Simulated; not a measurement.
# RbNa2PdO2: a short molecular-dynamics run

What does RbNa2PdO2 do over 20 steps of 1 fs at constant energy, with velocities drawn for 900 K? The cell is a partly substituted structure of 12 atoms, taken as it stands, without a relaxation.

Program: an electronic-structure code. Level of theory: DFT PBE, plane waves, PAW, scalar-relativistic, no spin polarisation. These are calculated values, not measurements.

### Step 1. The system as given

The cell holds 12 atoms (Na4O4Pd2Rb2): a = 9.783 Å, b = 5.677 Å, c = 4.075 Å, α = 88.72°, β = 88.18°, γ = 86.56°.

Coordinates:

```
O Pd Rb Na
1.0
     9.77765    0.29735    0.15438
     0.16744    5.67428    0.06179
     0.06355    0.04517    4.07427
O Pd Rb Na
4 2 2 4
Cartesian
  6.5057 1.7326 2.1298
  3.4864 4.3135 2.1477
  1.6632 1.4698 4.0615
  8.3404 4.6973 0.1987
  5.0943 2.9101 2.3041
  9.9366 5.9892 4.2450
  5.2869 5.6617 4.1997
  9.8856 2.9723 2.2185
  7.2513 2.6957 4.0815
  2.7394 3.3954 0.1220
  2.3190 0.5599 2.1203
  7.7632 5.4088 2.0671
```

### Step 2. Dynamics

Input file input.yaml:

```yaml
crystal:
  lattice:
    - [9.777649, 0.297349, 0.154385]
    - [0.167439, 5.67428, 0.061792]
    - [0.063548, 0.045169, 4.074272]
  atoms:
    - { symbol: O, position: [0.65758, 0.266954, 0.493788] }
    - { symbol: O, position: [0.34066, 0.738334, 0.503032] }
    - { symbol: O, position: [0.15953, 0.242815, 0.987131] }
    - { symbol: O, position: [0.839556, 0.78378, 0.005061] }
    - { symbol: Pd, position: [0.50926, 0.481881, 0.538914] }
    - { symbol: Pd, position: [0.992778, 0.995608, 0.989197] }
    - { symbol: Rb, position: [0.51775, 0.962717, 0.996565] }
    - { symbol: Rb, position: [0.999789, 0.467457, 0.499536] }
    - { symbol: Na, position: [0.727985, 0.429225, 0.967687] }
    - { symbol: Na, position: [0.2701, 0.58415, 0.01085] }
    - { symbol: Na, position: [0.232445, 0.082432, 0.510344] }
    - { symbol: Na, position: [0.775389, 0.90888, 0.464199] }
kpoints:
  mp_grid: { grid: [2, 3, 4] }
magnetization:
  spin_polarized: false
scf:
  occupations: { method: gaussian, width: 0.1 }
hamiltonian:
  pseudopotentials: { kind: paw }
  xc: pbe
basis:
  ecutwfc: 420
md:
  timestep: 1.0
  n_steps: 20
  ensemble: nve
  temperature: 900.0
  initial_velocities: maxwell_boltzmann
  seed: 523205
```

Run with:

```bash
$ dft run input.yaml --threads 2 --pin off --max-ram 2560MiB --backend cpu --events-out ev --progress --plain --runs-dir out
```

Output:

```text
Warning: md: disabling space-group detection — thermal motion breaks the input geometry's symmetry, so no spatial operation reduces the k-mesh or symmetrises the density; time reversal is kept, so that k and −k are solved as one point where they differ and the mesh holds both, and exact exchange and, on two spinor components, a DFT+U term hold to it where the run has them: on two components no moment then forms, and a state that bears one, which a typed moment (crystal.atoms[].spin; refused beside efield: under a hybrid functional) reaches, can lie lower, under hf by electronvolts; crystal.symmetry.detect: false (a key that needs symmetry detection or time reversal refuses this as the deck is read) with time_reversal: false beside it drops time reversal too
Warning: RAYON_NUM_THREADS=2 ignored (pool sized by the plan → 2); use --threads N
Engine: dft, aarch64-unknown-linux-gnu
Pseudopotentials: kind: paw
Pseudopotential: O, paw, valence charge 6, recommended cutoff 420 eV (normal), O.paw
Pseudopotential: Pd, paw, valence charge 18, recommended cutoff 420 eV (normal), Pd.paw
Pseudopotential: Rb, paw, valence charge 9, recommended cutoff 420 eV (normal), Rb.paw
Pseudopotential: Na, paw, valence charge 9, recommended cutoff 420 eV (normal), Na.paw
Functional definition: PBE
  parameter kappa = 0.804
  parameter beta = 0.06672455060314922
  exchange = pbe_x(kappa = kappa, mu = beta*pi^2/3)
  correlation = pbe_c(beta = beta)
Crystal: 12 atoms, lattice volume = 225.762 Å³
Basis set: ecut = 420 eV, 4439 PW (Γ), exchange–correlation on 144×80×60 points (8 copies of the dense FFT grid, shifted against one another)
Bands: 69, of which v1, the nominal top of the filled ones, is band 57 counted from 1 (56 counted from 0)
Symmetry: 1 space group operations
k-points: 14 of 24 (time reversal used)
Non-local potential: O, projectors of the file, l = 0: 2, l = 1: 2, l = 2: 1
Non-local potential: Pd, projectors of the file, l = 0: 2, l = 1: 2, l = 2: 2, l = 3: 1
Non-local potential: Rb, projectors of the file, l = 0: 3, l = 1: 2, l = 2: 2
Non-local potential: Na, projectors of the file, l = 0: 3, l = 1: 2, l = 2: 1
PAW form: soft (Blöchl's): semilocal exchange-correlation on the pseudo side does not see the compensation charge
PAW one-centre angular grid: O, 110 points (default); XC on 64 Gauss nodes
PAW one-centre angular grid: Pd, 590 points (default); XC on 64 Gauss nodes
PAW one-centre angular grid: Rb, 110 points (default); XC on 64 Gauss nodes
PAW one-centre angular grid: Na, 110 points (default); XC on 64 Gauss nodes
Initial density: superposition of atomic densities (neutral atoms: chi_scale 0, normalization atom), corrected by the library's trained network
Initial wavefunctions: pseudopotential atomic-orbital guess
Functional: x = pbe(κ = 0.804, μ = 0.2195149727645171), c = pbe(β = 0.06672455060314922)
SCF iter   1: F=—  HF=-28696.078787 eV  |F-HF|=—  |Δ(HF+E_count)|=         —  Δρ=9.85e-3  dr2=2.99e-1  ethr=1.77e-3  ⟨swp⟩=6.1  Hψ=3663  notcnv=0  defer=12
preconditioner: auto → LDOS  [metal: Δε(μ)=0.006 eV  Ē_g=14.997 eV  σ=0.100 eV  W_gap=0.04  n_scr=56 (ndim 8)  ℏωp=22.9 eV  f_vac=0.070  D(μ)=28.45/eV (n_scr^D=416)  β→1.0]
SCF iter   2: F=—  HF=-28696.095005 eV  |F-HF|=—  |Δ(HF+E_count)|=   1.62e-2  Δρ=1.70e-2  dr2=3.63e-1  ethr=2.62e-4  ⟨swp⟩=1.5  Hψ=1130  notcnv=0  defer=38
SCF iter   3: F=—  HF=-28696.075410 eV  |F-HF|=—  |Δ(HF+E_count)|=   1.96e-2  Δρ=7.71e-3  dr2=9.46e-2  ethr=2.62e-4  ⟨swp⟩=1.0  Hψ=884  notcnv=0  defer=38
SCF iter   4: F=—  HF=-28696.072580 eV  |F-HF|=—  |Δ(HF+E_count)|=   2.83e-3  Δρ=4.53e-3  dr2=3.69e-2  ethr=8.30e-5  ⟨swp⟩=1.0  Hψ=884  notcnv=0  defer=38
SCF iter   5: F=—  HF=-28696.071231 eV  |F-HF|=—  |Δ(HF+E_count)|=   1.35e-3  Δρ=2.80e-3  dr2=2.77e-2  ethr=3.24e-5  ⟨swp⟩=1.0  Hψ=884  notcnv=0  defer=38
SCF iter   6: F=—  HF=-28696.069676 eV  |F-HF|=—  |Δ(HF+E_count)|=   1.56e-3  Δρ=2.34e-3  dr2=1.55e-2  ethr=2.43e-5  ⟨swp⟩=1.0  Hψ=884  notcnv=0  defer=38
SCF iter   7: F=—  HF=-28696.068214 eV  |F-HF|=—  |Δ(HF+E_count)|=   1.46e-3  Δρ=1.42e-3  dr2=5.65e-3  ethr=1.36e-5  ⟨swp⟩=1.0  Hψ=884  notcnv=0  defer=38
SCF iter   8: F=—  HF=-28696.068415 eV  |F-HF|=—  |Δ(HF+E_count)|=   2.00e-4  Δρ=1.06e-3  dr2=1.76e-3  ethr=4.95e-6  ⟨swp⟩=1.0  Hψ=884  notcnv=0  defer=38
SCF iter   9: F=—  HF=-28696.068377 eV  |F-HF|=—  |Δ(HF+E_count)|=   3.79e-5  Δρ=5.30e-4  dr2=8.17e-4  ethr=1.54e-6  ⟨swp⟩=1.0  Hψ=884  notcnv=0  defer=38
SCF iter  10: F=—  HF=-28696.068383 eV  |F-HF|=—  |Δ(HF+E_count)|=   6.41e-6  Δρ=4.16e-4  dr2=6.71e-4  ethr=7.16e-7  ⟨swp⟩=1.0  Hψ=884  notcnv=0  defer=38
SCF iter  11: F=—  HF=-28696.068398 eV  |F-HF|=—  |Δ(HF+E_count)|=   1.48e-5  Δρ=5.22e-4  dr2=6.12e-4  ethr=5.89e-7  ⟨swp⟩=1.0  Hψ=884  notcnv=0  defer=38
SCF iter  12: F=—  HF=-28696.068388 eV  |F-HF|=—  |Δ(HF+E_count)|=   9.88e-6  Δρ=3.88e-4  dr2=3.94e-4  ethr=5.37e-7  ⟨swp⟩=1.0  Hψ=884  notcnv=0  defer=38
SCF iter  13: F=—  HF=-28696.068361 eV  |F-HF|=—  |Δ(HF+E_count)|=   2.70e-5  Δρ=2.93e-4  dr2=2.79e-4  ethr=3.46e-7  ⟨swp⟩=1.0  Hψ=884  notcnv=0  defer=38
SCF iter  14: F=—  HF=-28696.068342 eV  |F-HF|=—  |Δ(HF+E_count)|=   1.88e-5  Δρ=2.06e-4  dr2=1.34e-4  ethr=2.45e-7  ⟨swp⟩=1.0  Hψ=884  notcnv=0  defer=38
SCF iter  15: F=—  HF=-28696.068352 eV  |F-HF|=—  |Δ(HF+E_count)|=   1.00e-5  Δρ=2.19e-4  dr2=8.67e-5  ethr=1.17e-7  ⟨swp⟩=1.0  Hψ=884  notcnv=0  defer=38
SCF iter  16: F=—  HF=-28696.068439 eV  |F-HF|=—  |Δ(HF+E_count)|=   8.65e-5  Δρ=1.17e-4  dr2=3.30e-5  ethr=7.61e-8  ⟨swp⟩=1.0  Hψ=884  notcnv=0  defer=38
SCF iter  17: F=—  HF=-28696.068441 eV  |F-HF|=—  |Δ(HF+E_count)|=   2.82e-6  Δρ=1.00e-4  dr2=1.99e-5  ethr=2.90e-8  ⟨swp⟩=1.0  Hψ=884  notcnv=0  defer=38
SCF iter  18: F=—  HF=-28696.068441 eV  |F-HF|=—  |Δ(HF+E_count)|=   7.28e-7  Δρ=7.88e-5  dr2=1.31e-5  ethr=1.75e-8  ⟨swp⟩=1.0  Hψ=884  notcnv=0  defer=38
SCF iter  19: F=—  HF=-28696.068434 eV  |F-HF|=—  |Δ(HF+E_count)|=   7.06e-6  Δρ=4.81e-5  dr2=7.53e-6  ethr=1.15e-8  ⟨swp⟩=1.0  Hψ=884  notcnv=0  defer=38
SCF iter  20: F=—  HF=-28696.068587 eV  |F-HF|=—  |Δ(HF+E_count)|=   1.53e-4  Δρ=3.99e-5  dr2=3.71e-6  ethr=6.61e-9  ⟨swp⟩=1.0  Hψ=891  notcnv=0  defer=38
SCF iter  21: F=—  HF=-28696.068587 eV  |F-HF|=—  |Δ(HF+E_count)|=   2.03e-7  Δρ=3.44e-5  dr2=2.74e-6  ethr=3.25e-9  ⟨swp⟩=1.0  Hψ=884  notcnv=0  defer=38
SCF iter  22: F=—  HF=-28696.068586 eV  |F-HF|=—  |Δ(HF+E_count)|=   1.92e-7  Δρ=2.18e-5  dr2=1.56e-6  ethr=2.40e-9  ⟨swp⟩=1.0  Hψ=884  notcnv=0  defer=38
SCF iter  23: F=—  HF=-28696.068586 eV  |F-HF|=—  |Δ(HF+E_count)|=   2.47e-8  Δρ=1.44e-5  dr2=3.68e-7  ethr=1.36e-9  ⟨swp⟩=1.6  Hψ=1024  notcnv=0  defer=38
SCF iter  24: F=—  HF=-28696.068586 eV  |F-HF|=—  |Δ(HF+E_count)|=   5.06e-9  Δρ=1.23e-5  dr2=2.97e-7  ethr=3.23e-10  ⟨swp⟩=1.0  Hψ=884  notcnv=0  defer=38
SCF iter  25: F=—  HF=-28696.068586 eV  |F-HF|=—  |Δ(HF+E_count)|=   9.74e-9  Δρ=7.23e-6  dr2=1.80e-7  ethr=2.60e-10  ⟨swp⟩=1.0  Hψ=884  notcnv=0  defer=38
SCF iter  26: F=—  HF=-28696.068586 eV  |F-HF|=—  |Δ(HF+E_count)|=   2.75e-9  Δρ=8.83e-6  dr2=1.47e-7  ethr=1.58e-10  ⟨swp⟩=1.0  Hψ=884  notcnv=0  defer=38
SCF iter  27: F=—  HF=-28696.068586 eV  |F-HF|=—  |Δ(HF+E_count)|=   7.48e-9  Δρ=6.48e-6  dr2=8.73e-8  ethr=1.29e-10  ⟨swp⟩=1.0  Hψ=884  notcnv=0  defer=38
SCF iter  28: F=—  HF=-28696.068586 eV  |F-HF|=—  |Δ(HF+E_count)|=   6.89e-9  Δρ=4.38e-6  dr2=5.77e-8  ethr=7.66e-11  ⟨swp⟩=1.0  Hψ=884  notcnv=0  defer=38
SCF iter  29: F=—  HF=-28696.068586 eV  |F-HF|=—  |Δ(HF+E_count)|=   2.59e-9  Δρ=2.99e-6  dr2=2.89e-8  ethr=5.06e-11  ⟨swp⟩=1.0  Hψ=884  notcnv=0  defer=38
SCF iter  30: F=-28696.068586 eV  HF=-28696.068586 eV  |F-HF|=2.60e-9  |Δ(HF+E_count)|=  7.20e-10  Δρ=1.32e-6  dr2=4.25e-9  ethr=1.05e-11  ⟨swp⟩=2.6  Hψ=2957  notcnv=0
SCF 1 converged in 30 iterations: F = -28696.068586 eV  dr2 = 4.25e-9
md step     0: t =     0.00 fs  T =   900.0 K  F+E_penalty+E_count = -28696.06858640 eV  E_kin = 1.279674 eV  conserved = -28694.78891241 eV  (30 SCF iters)
Initial density: handed on by an earlier stage of this run
Initial wavefunctions: those handed on with the density
iter 1 solved again at ethr=1.45e-5 eV; its pass at ethr=3.10e-3 eV (dr2=1.66e-2 eV) is discarded
SCF iter   1: F=—  HF=-28696.051372 eV  |F-HF|=—  |Δ(HF+E_count)|=         —  Δρ=3.92e-3  dr2=8.55e-2  ethr=1.45e-5  ⟨swp⟩=2.1  Hψ=4171  notcnv=0
eigensolver tolerance schedule calibrated: the retry pair's looser diagonalisation under-reported the residual by θ = 0.81 (0.35/decade); ethr = c·dr2/N_el runs at the constant in force after the calibration composes with the one it found (an armed cap, an earlier calibration), c = 8.3e-3
preconditioner: auto → LDOS  [metal: Δε(μ)=0.006 eV  Ē_g=15.009 eV  σ=0.100 eV  W_gap=0.03  n_scr=56 (ndim 8)  ℏωp=22.9 eV  f_vac=0.072  D(μ)=29.64/eV (n_scr^D=448)  β→1.0]
SCF iter   2: F=—  HF=-28696.049345 eV  |F-HF|=—  |Δ(HF+E_count)|=   2.03e-3  Δρ=2.21e-3  dr2=3.73e-3  ethr=6.26e-6  ⟨swp⟩=2.0  Hψ=1476  notcnv=0
SCF iter   3: F=—  HF=-28696.050199 eV  |F-HF|=—  |Δ(HF+E_count)|=   8.53e-4  Δρ=2.62e-3  dr2=4.56e-3  ethr=2.73e-7  ⟨swp⟩=2.0  Hψ=1778  notcnv=0
SCF iter   4: F=—  HF=-28696.049717 eV  |F-HF|=—  |Δ(HF+E_count)|=   4.81e-4  Δρ=5.63e-4  dr2=1.08e-3  ethr=2.73e-7  ⟨swp⟩=2.0  Hψ=1774  notcnv=0
SCF iter   5: F=—  HF=-28696.049810 eV  |F-HF|=—  |Δ(HF+E_count)|=   9.26e-5  Δρ=3.86e-4  dr2=5.22e-4  ethr=7.92e-8  ⟨swp⟩=2.5  Hψ=1324  notcnv=0
SCF iter   6: F=—  HF=-28696.049804 eV  |F-HF|=—  |Δ(HF+E_count)|=   6.31e-6  Δρ=3.45e-4  dr2=3.61e-4  ethr=3.82e-8  ⟨swp⟩=2.9  Hψ=1608  notcnv=0
SCF iter   7: F=—  HF=-28696.049783 eV  |F-HF|=—  |Δ(HF+E_count)|=   2.08e-5  Δρ=3.22e-4  dr2=2.28e-4  ethr=2.64e-8  ⟨swp⟩=2.0  Hψ=1679  notcnv=0
SCF iter   8: F=—  HF=-28696.049756 eV  |F-HF|=—  |Δ(HF+E_count)|=   2.71e-5  Δρ=1.40e-4  dr2=4.79e-5  ethr=1.67e-8  ⟨swp⟩=2.0  Hψ=1637  notcnv=0
SCF iter   9: F=—  HF=-28696.049996 eV  |F-HF|=—  |Δ(HF+E_count)|=   2.40e-4  Δρ=1.27e-4  dr2=2.76e-5  ethr=3.51e-9  ⟨swp⟩=2.0  Hψ=1694  notcnv=0
SCF iter  10: F=—  HF=-28696.049995 eV  |F-HF|=—  |Δ(HF+E_count)|=   7.16e-7  Δρ=8.18e-5  dr2=2.00e-5  ethr=2.02e-9  ⟨swp⟩=2.0  Hψ=1558  notcnv=0
SCF iter  11: F=—  HF=-28696.049995 eV  |F-HF|=—  |Δ(HF+E_count)|=   2.71e-7  Δρ=6.46e-5  dr2=1.61e-5  ethr=1.47e-9  ⟨swp⟩=2.1  Hψ=1133  notcnv=0
SCF iter  12: F=—  HF=-28696.049994 eV  |F-HF|=—  |Δ(HF+E_count)|=   2.81e-7  Δρ=5.87e-5  dr2=9.16e-6  ethr=1.18e-9  ⟨swp⟩=2.0  Hψ=1371  notcnv=0
SCF iter  13: F=—  HF=-28696.049994 eV  |F-HF|=—  |Δ(HF+E_count)|=   5.41e-7  Δρ=5.41e-5  dr2=5.99e-6  ethr=6.70e-10  ⟨swp⟩=2.0  Hψ=1777  notcnv=0
SCF iter  14: F=—  HF=-28696.049993 eV  |F-HF|=—  |Δ(HF+E_count)|=   4.79e-7  Δρ=2.87e-5  dr2=3.20e-6  ethr=4.38e-10  ⟨swp⟩=2.0  Hψ=1692  notcnv=0
SCF iter  15: F=—  HF=-28696.049993 eV  |F-HF|=—  |Δ(HF+E_count)|=   1.48e-7  Δρ=3.63e-5  dr2=2.13e-6  ethr=2.34e-10  ⟨swp⟩=2.0  Hψ=1679  notcnv=0
```

### Step 3. The output, continued

Output, continued:

```text
SCF iter  16: F=—  HF=-28696.049993 eV  |F-HF|=—  |Δ(HF+E_count)|=   1.63e-7  Δρ=1.74e-5  dr2=6.31e-7  ethr=1.56e-10  ⟨swp⟩=2.0  Hψ=1763  notcnv=0
SCF iter  17: F=—  HF=-28696.049993 eV  |F-HF|=—  |Δ(HF+E_count)|=   2.67e-8  Δρ=9.82e-6  dr2=2.42e-7  ethr=4.62e-11  ⟨swp⟩=2.0  Hψ=1679  notcnv=0
SCF iter  18: F=—  HF=-28696.049993 eV  |F-HF|=—  |Δ(HF+E_count)|=   5.56e-8  Δρ=1.05e-5  dr2=1.94e-7  ethr=1.77e-11  ⟨swp⟩=2.0  Hψ=1763  notcnv=0
SCF iter  19: F=—  HF=-28696.049993 eV  |F-HF|=—  |Δ(HF+E_count)|=   4.49e-9  Δρ=5.58e-6  dr2=7.35e-8  ethr=1.42e-11  ⟨swp⟩=2.1  Hψ=1711  notcnv=0
SCF iter  20: F=—  HF=-28696.049993 eV  |F-HF|=—  |Δ(HF+E_count)|=  6.18e-10  Δρ=4.22e-6  dr2=6.46e-8  ethr=5.38e-12  ⟨swp⟩=2.0  Hψ=1011  notcnv=0
SCF iter  21: F=—  HF=-28696.049993 eV  |F-HF|=—  |Δ(HF+E_count)|=  3.35e-10  Δρ=3.37e-6  dr2=3.96e-8  ethr=4.73e-12  ⟨swp⟩=2.4  Hψ=1196  notcnv=0
SCF iter  22: F=—  HF=-28696.049993 eV  |F-HF|=—  |Δ(HF+E_count)|=   1.61e-9  Δρ=3.33e-6  dr2=2.42e-8  ethr=2.90e-12  ⟨swp⟩=2.0  Hψ=1273  notcnv=0
SCF iter  23: F=—  HF=-28696.049993 eV  |F-HF|=—  |Δ(HF+E_count)|=  8.84e-10  Δρ=2.97e-6  dr2=1.49e-8  ethr=1.77e-12  ⟨swp⟩=2.0  Hψ=1774  notcnv=0
SCF iter  24: F=-28696.049993 eV  HF=-28696.049993 eV  |F-HF|=1.00e-9  |Δ(HF+E_count)|=   1.50e-9  Δρ=1.08e-6  dr2=1.80e-9  ethr=1.00e-12  ⟨swp⟩=3.1  Hψ=2624  notcnv=0
SCF 2 converged in 24 iterations: F = -28696.049993 eV  dr2 = 1.80e-9
md step     1: t =     1.00 fs  T =   886.9 K  F+E_penalty+E_count = -28696.04999328 eV  E_kin = 1.261073 eV  conserved = -28694.78891991 eV  (24 SCF iters)
[... 27 lines left out ...]
md step     2: t =     2.00 fs  T =   874.6 K  F+E_penalty+E_count = -28696.03254925 eV  E_kin = 1.243628 eV  conserved = -28694.78892134 eV  (23 SCF iters)
[... 1 line left out ...]
md step     3: t =     3.00 fs  T =   863.2 K  F+E_penalty+E_count = -28696.01621403 eV  E_kin = 1.227301 eV  conserved = -28694.78891326 eV  (21 SCF iters)
md step     4: t =     4.00 fs  T =   852.5 K  F+E_penalty+E_count = -28696.00108029 eV  E_kin = 1.212186 eV  conserved = -28694.78889431 eV  (22 SCF iters)
md step     5: t =     5.00 fs  T =   842.9 K  F+E_penalty+E_count = -28695.98739759 eV  E_kin = 1.198532 eV  conserved = -28694.78886553 eV  (9 SCF iters)
md step     6: t =     6.00 fs  T =   834.6 K  F+E_penalty+E_count = -28695.97556188 eV  E_kin = 1.186732 eV  conserved = -28694.78882954 eV  (9 SCF iters)
md step     7: t =     7.00 fs  T =   828.0 K  F+E_penalty+E_count = -28695.96607597 eV  E_kin = 1.177286 eV  conserved = -28694.78878970 eV  (9 SCF iters)
md step     8: t =     8.00 fs  T =   823.4 K  F+E_penalty+E_count = -28695.95949051 eV  E_kin = 1.170740 eV  conserved = -28694.78875092 eV  (9 SCF iters)
md step     9: t =     9.00 fs  T =   821.2 K  F+E_penalty+E_count = -28695.95633527 eV  E_kin = 1.167617 eV  conserved = -28694.78871816 eV  (7 SCF iters)
md step    10: t =    10.00 fs  T =   821.7 K  F+E_penalty+E_count = -28695.95705027 eV  E_kin = 1.168355 eV  conserved = -28694.78869547 eV  (18 SCF iters)
md step    11: t =    11.00 fs  T =   825.1 K  F+E_penalty+E_count = -28695.96192400 eV  E_kin = 1.173238 eV  conserved = -28694.78868600 eV  (9 SCF iters)
md step    12: t =    12.00 fs  T =   831.6 K  F+E_penalty+E_count = -28695.97104541 eV  E_kin = 1.182353 eV  conserved = -28694.78869194 eV  (8 SCF iters)
md step    13: t =    13.00 fs  T =   840.8 K  F+E_penalty+E_count = -28695.98427165 eV  E_kin = 1.195557 eV  conserved = -28694.78871459 eV  (8 SCF iters)
md step    14: t =    14.00 fs  T =   852.7 K  F+E_penalty+E_count = -28696.00121164 eV  E_kin = 1.212458 eV  conserved = -28694.78875411 eV  (8 SCF iters)
md step    15: t =    15.00 fs  T =   866.8 K  F+E_penalty+E_count = -28696.02122529 eV  E_kin = 1.232416 eV  conserved = -28694.78880952 eV  (7 SCF iters)
md step    16: t =    16.00 fs  T =   882.3 K  F+E_penalty+E_count = -28696.04343453 eV  E_kin = 1.254555 eV  conserved = -28694.78887960 eV  (5 SCF iters)
md step    17: t =    17.00 fs  T =   898.7 K  F+E_penalty+E_count = -28696.06674377 eV  E_kin = 1.277781 eV  conserved = -28694.78896304 eV  (7 SCF iters)
md step    18: t =    18.00 fs  T =   914.9 K  F+E_penalty+E_count = -28696.08986730 eV  E_kin = 1.300809 eV  conserved = -28694.78905837 eV  (4 SCF iters)
md step    19: t =    19.00 fs  T =   929.9 K  F+E_penalty+E_count = -28696.11136325 eV  E_kin = 1.322200 eV  conserved = -28694.78916343 eV  (6 SCF iters)
[... 24 lines left out ...]
md step    20: t =    20.00 fs  T =   942.7 K  F+E_penalty+E_count = -28696.12967472 eV  E_kin = 1.340401 eV  conserved = -28694.78927421 eV  (21 SCF iters)
SCF converged after 21 iterations
Free energy (F): -28696.129675 eV
Harris-Foulkes:  -28696.129675 eV  (|F-HF|=5.91e-9)
Internal energy: -28695.978397 eV  (E = F + TS)
E sigma→0 (E₀):  -28696.054036 eV
Entropy (-TS):   -0.151278 eV (-12.607 meV/atom)
Fermi energy:    5.835439 eV
--- Per-component energies (eV) ---
  E_band       = -1644.661380
  E_kinetic    = 2593.941448
  E_local      = -13631.671225  (includes V_loc(G=0)·N_el)
  E_nonlocal   = 1435.830681
  E_hartree    = 5131.893257
  E_xc         = -1050.586068
  E_vxc        = -1274.834272  (∫ρ·V_xc dr)
  E_paw        = -14418.914046  (= ΣΔE_a)
  E_vpaw       = -1031.724609  (= ΣTr[D̂ρ^β])
  E_aug_tail   = 0.009808  (compensation charges beyond the density's cutoff)
  E_ewald      = -8756.482251
  E_smearing   = -0.151278  (= −TS)
  E_closure    = 0.000000  (closes the sum)
  Σ components = -28696.129675   (vs F -28696.129675, Δ=0.00e0)
--- Forces (eV/Å), atoms counted from 1 ---
  atom   1  O     -0.99875165     1.23874147     1.20274662
  atom   2  O      0.90535615    -0.84749471    -0.50141119
  atom   3  O     -0.61706865    -0.87695960    -0.38283695
  atom   4  O      0.52195916     0.00396271    -0.55489411
  atom   5  Pd     0.24626712    -0.95169570    -0.99756220
  atom   6  Pd     0.88259393     0.66092951     0.36828357
  atom   7  Rb     0.06129366     0.33559557     0.06051642
  atom   8  Rb    -0.09109260     0.07886100     0.09171908
  atom   9  Na    -0.16214731    -0.21056684    -0.28208423
  atom  10  Na     0.06375056    -0.15313852     0.57605599
  atom  11  Na    -0.54598450     0.47473024    -0.02839768
  atom  12  Na    -0.26619896     0.24703072     0.44787339
  max |Σ_I F_I| component: 2.31e-5 eV/Å
--- MD trajectory: 20 steps, t = 0.0 → 20.0 fs ---
  final state: T = 942.7 K   F+E_penalty+E_count = -28696.12967472 eV   E_kin = 1.340401 eV
  conserved energy: peak-to-peak 5.882e-4 eV (4.902e-5 eV/atom) over 20.0 fs
```

Run time: 4 min. Hardware: 2 threads of Arm Neoverse V2, shared host; peak memory 0.66 GiB.

### Step 4. The trajectory

The trajectory, every 2 steps (energies from step 0); msd is the mean square displacement from the start, the centre of mass held:

```csv
time (fs),T (K),potential energy change (meV/atom),total energy change (meV/atom),msd O (Å²),msd Na (Å²),msd Pd (Å²),msd Rb (Å²)
0.0,900,0.0,0.00,0.000,0.000,0.000,0.000
2.0,875,3.0,0.00,0.001,0.000,0.000,0.000
4.0,853,5.6,0.00,0.003,0.001,0.000,0.000
6.0,835,7.8,0.01,0.006,0.003,0.001,0.000
8.0,823,9.1,0.01,0.011,0.005,0.001,0.000
10.0,822,9.3,0.02,0.016,0.008,0.002,0.000
12.0,832,8.1,0.02,0.022,0.012,0.003,0.001
14.0,853,5.6,0.01,0.029,0.015,0.004,0.001
16.0,882,2.1,0.00,0.036,0.020,0.005,0.001
18.0,915,-1.8,-0.01,0.045,0.025,0.007,0.001
20.0,943,-5.1,-0.03,0.054,0.030,0.009,0.002
```

time (fs), T (K) and a bar:
```
      0.0        900 ###################
      1.0        887 ################
      2.0        875 #############
      3.0        863 ##########
      4.0        853 ########
      5.0        843 #####
      6.0        835 ###
      7.0        828 ##
      8.0        823 #
      9.0        821 
     10.0        822 
     11.0        825 #
     12.0        832 ###
     13.0        841 #####
     14.0        853 ########
     15.0        867 ###########
     16.0        882 ###############
     17.0        899 ###################
     18.0        915 #######################
     19.0        930 ###########################
     20.0        943 ##############################
```

(Part 1 of 2 ends here.)
